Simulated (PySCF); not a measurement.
# C3N3Nd (Nd(CN)3): the cost of one run

The runs use PySCF 2.14.0; PBE0, Nd lcecp-1-SVP with ECP49, C def2-SVP, N def2-SVP; scalar-relativistic core potentials, no spin–orbit coupling.

1 further run of the same task is left out (for a known fault of the program).

**1. The starting structure**

7 atoms, charge 0, spin multiplicity 1.

Bond lengths: Nd1–C2 2.510 Å, Nd1–C4 2.510 Å, Nd1–C6 2.510 Å, C2–N3 1.170 Å, C4–N5 1.170 Å, C6–N7 1.170 Å. Angles: C2–Nd1–C4 120.0°, C2–Nd1–C6 120.0°, C4–Nd1–C6 120.0°, Nd1–C2–N3 180.0°, Nd1–C4–N5 180.0°, Nd1–C6–N7 180.0°.

Geometry (Å):

```xyz
7
charge 0, multiplicity 1
Nd    0.00000    0.00000    0.00000
C     2.51040    0.00000    0.00000
N     3.68040    0.00000    0.00000
C    -1.25520    2.17400    0.00000
N    -1.84020    3.18730    0.00000
C    -1.25520   -2.17400    0.00000
N    -1.84020   -3.18730    0.00000
```

Formal oxidation states: Nd +3. Each metal's 3 4f electrons lie in its core potential, so multiplicities, spins and levels count the valence alone.

**2. SCF at the start, singlet**

The input, run.py (the lines that set the calculation):

```python
mol = gto.M(atom='''
Nd     0.00000     0.00000     0.00000
C      2.51040     0.00000     0.00000
N      3.68040     0.00000     0.00000
C     -1.25520     2.17400     0.00000
N     -1.84020     3.18730     0.00000
C     -1.25520    -2.17400     0.00000
N     -1.84020    -3.18730     0.00000''',
    basis={'Nd': 'lcecp-1-SVP', 'C': 'def2-SVP', 'N': 'def2-SVP'},
    ecp={'Nd': 'lcecp-1-SVP'},
    charge=0, spin=0)
mf = dft.RKS(mol, xc='PBE0')
mf.grids.atom_grid = (50, 194)  # f atoms: unpruned, at least (60, 302)
mf = mf.density_fit()  # fitting sets: Nd AutoAux, C def2-universal-JKFIT, N def2-universal-JKFIT
mf.conv_tol = 1e-08; mf.max_cycle = 55
mf.kernel(dm0)  # dm0: free metal ions and neutral atoms
```

Command:

```sh
> OMP_NUM_THREADS=2 python run.py
```

**Question.** How long does this run take on 2 threads of Arm Neoverse V2, shared host, and how much memory does it need?

About 2.9 s, with a peak of 0.6 GiB.
